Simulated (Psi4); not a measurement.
# AlSnSiH7 (SMILES [SiH3][AlH][SnH3]) at SCAN/def2-TZVP (core potential, ints tolerance 1e-08, sweep point 4)

Aim: the vertical ionisation energy of AlSnSiH7 at SCAN/def2-TZVP (core potential, ints tolerance 1e-08, sweep point 4), from 2 runs. 

The calculation is run with Psi4 1.11.

4 further runs of the same task are left out: 4 set aside as unsound or not needed. Runs told in other sessions of the task aren't counted.

## 1. The molecule

The species is AlSnSiH7 (10 atoms), meant as a singlet with charge 0. SMILES: `[SiH3][AlH][SnH3]`. The shape is that of a PBE0-D4/def2-TZVP optimisation.

Bond lengths: Si1–Al2 2.456 Å, Al2–Sn3 2.662 Å, Si1–H4 1.492 Å, Si1–H5 1.489 Å, Si1–H6 1.492 Å, Al2–H7 1.590 Å, Sn3–H8 1.713 Å, Sn3–H9 1.712 Å, Sn3–H10 1.713 Å. Some angles: Si1–Al2–Sn3 119.8°, Si1–Al2–H7 121.6°, Sn3–Al2–H7 118.6°, Al2–Si1–H4 109.8°, Al2–Si1–H5 114.3°, Al2–Si1–H6 109.8°, Al2–Sn3–H8 112.0°, Al2–Sn3–H9 113.4°, Al2–Sn3–H10 111.9°, H4–Si1–H5 107.9°.

## 2. A single-point energy at SCAN/def2-TZVP (core potential, ints tolerance 1e-08, sweep point 4)

Input file calc.dat:

```
memory 1.6 GB

molecule {
  0 1
  Si    -1.727600     1.016900    -0.987400
  Al     0.630900     0.366100    -0.771800
  Sn     1.403800    -1.143700     1.279600
  H     -2.584500    -0.202700    -1.056000
  H     -2.025800     1.852500    -2.183800
  H     -2.154500     1.780100     0.221500
  H      1.723200     0.824500    -1.833100
  H      2.608000    -0.374300     2.224600
  H      0.128400    -1.541500     2.349800
  H      2.081400    -2.629000     0.759800
  units angstrom
  symmetry c1
}

set {
  basis def2-TZVP
  puream true
  scf_type direct
  dft_radial_points 99
  dft_spherical_points 590
  ints_tolerance 1e-08
  maxiter 60
}

e_tot, wfn = energy("scan", return_wfn=True)
print_variables()
```

Started as:

```
$ psi4 calc.dat calc.out -n 1
```

calc.out:

```text
Psi4 1.11 release

   => Loading Basis Set <=

    Name: DEF2-TZVP
    Role: ORBITAL
    Keyword: BASIS

    !!!  WARNING: ECP capability is in beta. Please check occupations closely.  !!!

         ---------------------------------------------------------
                                   SCF
                              RKS Reference
                        1 Threads,   1525 MiB Core
         ---------------------------------------------------------

  ==> Geometry <==

    Molecular point group: c1
    Full point group: C1

    Geometry (in Angstrom), charge = 0, multiplicity = 1:

       Center              X                  Y                   Z               Mass
    ------------   -----------------  -----------------  -----------------  -----------------
         SI          -2.479503589599     1.561642884379    -1.567145541776    27.976926534650
         AL          -0.121003589599     0.910842884379    -1.351545541776    26.981538530000
         SN           0.651896410401    -0.598957115621     0.699854458224   119.902201630000
         H           -3.336403589599     0.342042884379    -1.635745541776     1.007825032230
         H           -2.777703589599     2.397242884379    -2.763545541776     1.007825032230
         H           -2.906403589599     2.324842884379    -0.358245541776     1.007825032230
         H            0.971296410401     1.369242884379    -2.412845541776     1.007825032230
         H            1.856096410401     0.170442884379     1.644854458224     1.007825032230
         H           -0.623503589599    -0.996757115621     1.770054458224     1.007825032230
         H            1.329496410401    -2.084257115621     0.180054458224     1.007825032230

  Running in c1 symmetry.

  Rotational constants: A =      0.31170  B =      0.03003  C =      0.02800 [cm^-1]
  Rotational constants: A =   9344.60666  B =    900.26776  C =    839.37601 [MHz]
  Nuclear repulsion =  203.629633121663261

  Charge       = 0
  Multiplicity = 1
  Electrons    = 56
  Nalpha       = 28
  Nbeta        = 28

  ==> Algorithm <==

  SCF Algorithm Type is DIRECT.
  DIIS enabled.
  MOM disabled.
  Fractional occupation disabled.
  Guess Type is SAD.
  Energy threshold   = 1.00e-06
  Density threshold  = 1.00e-06
  Integral threshold = 1.00e-08

  ==> Primary Basis <==

  Basis Set: DEF2-TZVP
    Blend: DEF2-TZVP
    Number of shells: 70
    Number of basis functions: 166
    Number of Cartesian functions: 185
    Spherical Harmonics?: true
    Max angular momentum: 3

  Core potential: DEF2-TZVP
    Number of shells: 4
    Number of ECP primitives: 18
    Number of ECP core electrons: 28
    Max angular momentum: 3

  ==> DFT Potential <==

   => LibXC <=

    Version 7.1.2

   => Composite Functional: SCAN <=

    Deriv               =              1
    GGA                 =           TRUE
    Meta                =           TRUE

    Exchange Hybrid     =          FALSE
    MP2 Hybrid          =          FALSE

   => Exchange Functionals <=

    1.0000   XC_MGGA_X_SCAN

   => Correlation Functionals <=

    1.0000   XC_MGGA_C_SCAN

   => LibXC Density Thresholds  <==

    XC_MGGA_C_SCAN:  1.00E-15
    XC_MGGA_X_SCAN:  1.00E-15

   => Molecular Quadrature <=

    Radial Scheme          =       TREUTLER
    Pruning Scheme         =           NONE
    Nuclear Scheme         =       TREUTLER

    Blocking Scheme        =         OCTREE
    BS radius alpha        =              1
    Pruning alpha          =              1
    Radial Points          =             99
    Spherical Points       =            590
    Total Points           =         555757
    Total Blocks           =           3965
    Max Points             =            256
    Max Functions          =            152
    Weights Tolerance      =       1.00E-15

   => Loading Basis Set <=

    Name: (DEF2-TZVP AUX)
    Role: JKFIT
    Keyword: DF_BASIS_SCF

  Starting with a DF guess...

  ==> Integral Setup <==

  DFHelper Memory: AOs need 0.117 GiB; user supplied 0.117 GiB.
  SCF_SUBTYPE=INCORE selected. In-core MEM_DF algorithm will be used.
  Using in-core AOs.

  ==> MemDFJK: Density-Fitted J/K Matrices <==

    J tasked:                   Yes
    K tasked:                    No
    wK tasked:                   No
    Memory [MiB]:               120
    Algorithm:                 Core
    Schwarz Cutoff:           1E-08
    Mask sparsity (%):      12.5490
    Fitting Condition:        1E-10

   => Auxiliary Basis Set <=

  Basis Set: (DEF2-TZVP AUX)
    Blend: DEF2-UNIVERSAL-JKFIT
    Number of shells: 164
    Number of basis functions: 600
    Number of Cartesian functions: 759
    Spherical Harmonics?: true
    Max angular momentum: 5

  Cached 20.0% of DFT collocation blocks in 0.887 [GiB].

  Minimum eigenvalue in the overlap matrix is 1.9391171836E-03.
  Reciprocal condition number of the overlap matrix is 3.7147800963E-04.
    Using symmetric orthogonalization.

  ==> Pre-Iterations <==

  SCF Guess: Superposition of Atomic Densities via on-the-fly atomic UHF (no occupation information).

 WARNING: Atomic UHF is not converging! Try casting from a smaller basis or call Rob at CCMST.
   -------------------------
    Irrep   Nso     Nmo
   -------------------------
     A        166     166
   -------------------------
    Total     166     166
   -------------------------

  ==> Iterations <==

                           Total Energy        Delta E     RMS |[F,P]|

   @DF-RKS iter SAD:  -749.03623551896192   -7.49036e+02   0.00000e+00
   @DF-RKS iter   1:  -750.18118769877401   -1.14495e+00   4.89676e-03 DIIS/ADIIS
   @DF-RKS iter   2:  -750.11889888412145    6.22888e-02   6.13816e-03 DIIS/ADIIS
   @DF-RKS iter   3:  -750.49048664670534   -3.71588e-01   5.25803e-04 DIIS/ADIIS
   @DF-RKS iter   4:  -750.49259694463876   -2.11030e-03   1.87231e-04 DIIS/ADIIS
   @DF-RKS iter   5:  -750.49307686524878   -4.79921e-04   4.52631e-05 DIIS
   @DF-RKS iter   6:  -750.49311826136079   -4.13961e-05   5.41520e-06 DIIS
   @DF-RKS iter   7:  -750.49311877850835   -5.17148e-07   1.81177e-06 DIIS
   @DF-RKS iter   8:  -750.49311882847121   -4.99629e-08   5.93699e-07 DIIS

  DF guess converged.

  ==> DirectJK: Integral-Direct J/K Matrices <==

    J tasked:                  Yes
    K tasked:                   No
    wK tasked:                  No
    Integrals threads:           1
    Screening Type:           CSAM
    Screening Cutoff:        1E-08
    Incremental Fock:           No

   @RKS iter   9:  -750.49302712097824   -7.50493e+02   2.53183e-06 DIIS
   @RKS iter  10:  -750.49302717554849   -5.45703e-08   2.26616e-07 DIIS
  Energy and wave function converged.

  ==> Post-Iterations <==

   Electrons on quadrature grid:
      Ntotal   =   56.0000007112 ; deviation = 7.112e-07

    Orbital Energies [Eh]
    ---------------------

    Doubly Occupied:

       1A    -65.823276     2A    -55.749079     3A     -5.193253
       4A     -5.036047     5A     -4.088686     6A     -3.535377
       7A     -3.535254     8A     -3.534868     9A     -3.368624
      10A     -3.368445    11A     -3.368142    12A     -2.629911
      13A     -2.620990    14A     -2.619558    15A     -0.950278
      16A     -0.949979    17A     -0.946803    18A     -0.944307
      19A     -0.944298    20A     -0.506796    21A     -0.483097
      22A     -0.369446    23A     -0.327025    24A     -0.326726
      25A     -0.297679    26A     -0.297242    27A     -0.265455
      28A     -0.236949

    Virtual:

      29A     -0.112821    30A     -0.034935    31A     -0.019134
      32A     -0.009693    33A      0.000569    34A      0.023290
      35A      0.043027    36A      0.044505    37A      0.056168
      38A      0.090682    39A      0.091749    40A      0.099924
      41A      0.107089    42A      0.111605    43A      0.135387
      44A      0.138461    45A      0.147961    46A      0.148776
      47A      0.174986    48A      0.177264    49A      0.197653
      50A      0.222938    51A      0.242087    52A      0.272556
      53A      0.275535    54A      0.276338    55A      0.308915
      56A      0.317822    57A      0.323201    58A      0.333291
      59A      0.348760    60A      0.354184    61A      0.370653
      62A      0.373218    63A      0.377447    64A      0.415494
      65A      0.446601    66A      0.451671    67A      0.481066
      68A      0.491605    69A      0.536052    70A      0.557500
      71A      0.563603    72A      0.628318    73A      0.634864
      74A      0.655775    75A      0.661158    76A      0.672849
      77A      0.705380    78A      0.723455    79A      0.758507
      80A      0.766846    81A      0.773320    82A      0.793594
      83A      0.809118    84A      0.817993    85A      0.858442
      86A      0.858954    87A      0.876257    88A      0.881923
      89A      0.914942    90A      0.935457    91A      0.941643
      92A      0.985729    93A      0.990077    94A      1.035678
      95A      1.056674    96A      1.073122    97A      1.087568
      98A      1.089833    99A      1.098524   100A      1.102358
     101A      1.132014   102A      1.152353   103A      1.162691
     104A      1.187347   105A      1.194659   106A      1.202315
     107A      1.241648   108A      1.326359   109A      1.356637
     110A      1.389027   111A      1.392955   112A      1.412437
     113A      1.483008   114A      1.624282   115A      1.685405
     116A      1.686041   117A      1.691337   118A      1.731645
     119A      1.754032   120A      1.778611   121A      1.805929
     122A      1.896970   123A      1.904934   124A      1.934428
     125A      1.961216   126A      1.962858   127A      2.002678
     128A      2.039409   129A      2.041873   130A      2.104265
     131A      2.140375   132A      2.249336   133A      2.252617
     134A      2.268874   135A      2.300686   136A      2.309566
     137A      2.367000   138A      2.377795   139A      2.404746
     140A      2.417660   141A      2.477504   142A      2.495040
     143A      2.500981   144A      2.527409   145A      2.555480
     146A      2.692568   147A      2.747686   148A      2.808951
     149A      2.839460   150A      2.873640   151A      2.890792
     152A      2.899747   153A      3.583735   154A      6.187834
     155A      6.220305   156A      6.254084   157A      7.236443
     158A      9.203714   159A      9.399044   160A      9.540182
     161A     10.526767   162A     36.478546   163A     36.942100
     164A     36.952453   165A     36.978980   166A    113.647035

    Final Occupation by Irrep:
              A
    DOCC [    28 ]
    NA   [    28 ]
    NB   [    28 ]

  @RKS Final Energy:  -750.49302717554849

   => Energetics <=

    Nuclear Repulsion Energy =            203.6296331216632609
    One-Electron Energy =               -1525.4267256246419038
    Two-Electron Energy =                 631.5849418903387686
    DFT Exchange-Correlation Energy =     -60.2808765629086949
    Empirical Dispersion Energy =           0.0000000000000000
    VV10 Nonlocal Energy =                  0.0000000000000000
    Total Energy =                       -750.4930271755484910

Computation Completed

Properties will be evaluated at   0.000000,   0.000000,   0.000000 [a0]

Properties computed using the SCF density matrix

 Multipole Moments:

 ------------------------------------------------------------------------------------
     Multipole            Electronic (a.u.)      Nuclear  (a.u.)        Total (a.u.)
 ------------------------------------------------------------------------------------

 L = 1.  Multiply by 2.5417464519 to convert [e a0] to [Debye]
 Dipole X            :         51.8040949          -51.8380241           -0.0339293
 Dipole Y            :        -45.2833500           45.4473493            0.1639993
 Dipole Z            :         52.0864971          -52.3241549           -0.2376578
 Magnitude           :                                                    0.2907373

 ------------------------------------------------------------------------------------

	total time  =         49 seconds =       0.82 minutes

  Variable Map:
  ----------------------------------------------------------------------------
  "CURRENT ENERGY"              =>    -750.493027175548
  "CURRENT REFERENCE ENERGY"    =>    -750.493027175548
  "DD SOLVATION ENERGY"         =>       0.000000000000
  "DFT FUNCTIONAL TOTAL ENERGY" =>    -750.493027175548
  "DFT TOTAL ENERGY"            =>    -750.493027175548
  "DFT VV10 ENERGY"             =>       0.000000000000
  "DFT XC ENERGY"               =>     -60.280876562909
  "GRID ELECTRONS ALPHA"        =>      28.000000355594
  "GRID ELECTRONS BETA"         =>      28.000000355594
  "GRID ELECTRONS TOTAL"        =>      56.000000711188
  "NUCLEAR REPULSION ENERGY"    =>     203.629633121663
  "ONE-ELECTRON ENERGY"         =>   -1525.426725624642
  "PCM POLARIZATION ENERGY"     =>       0.000000000000
  "PE ENERGY"                   =>       0.000000000000
  "SCF ITERATION ENERGY"        =>    -750.493027175548
  "SCF ITERATIONS"              =>      10.000000000000
  "SCF TOTAL ENERGY"            =>    -750.493027175548
  "TWO-ELECTRON ENERGY"         =>     631.584941890339
  "XC GRID RADIAL POINTS"       =>      99.000000000000
  "XC GRID SPHERICAL POINTS"    =>     590.000000000000
  "XC GRID TOTAL POINTS"        =>  555757.000000000000

  Array Variable Map:
  ----------------------------------------------------------------------------
  "CURRENT DIPOLE"              =>      -0.033929271295 ... -0.237657777071 1 by 3
  "SCF DIPOLE"                  =>      -0.033929271295 ... -0.237657777071 1 by 3
  "SCF TOTAL ENERGIES"          =>    -750.493027120978 ... -750.493027175548 1 by 2

    Psi4 run time: 0:00:49.00
```

It took 50 s on 1 thread of AMD EPYC 9B45 (Zen 5), shared host; peak memory 1.3 GiB.

(Continued in part 2 of 2.)
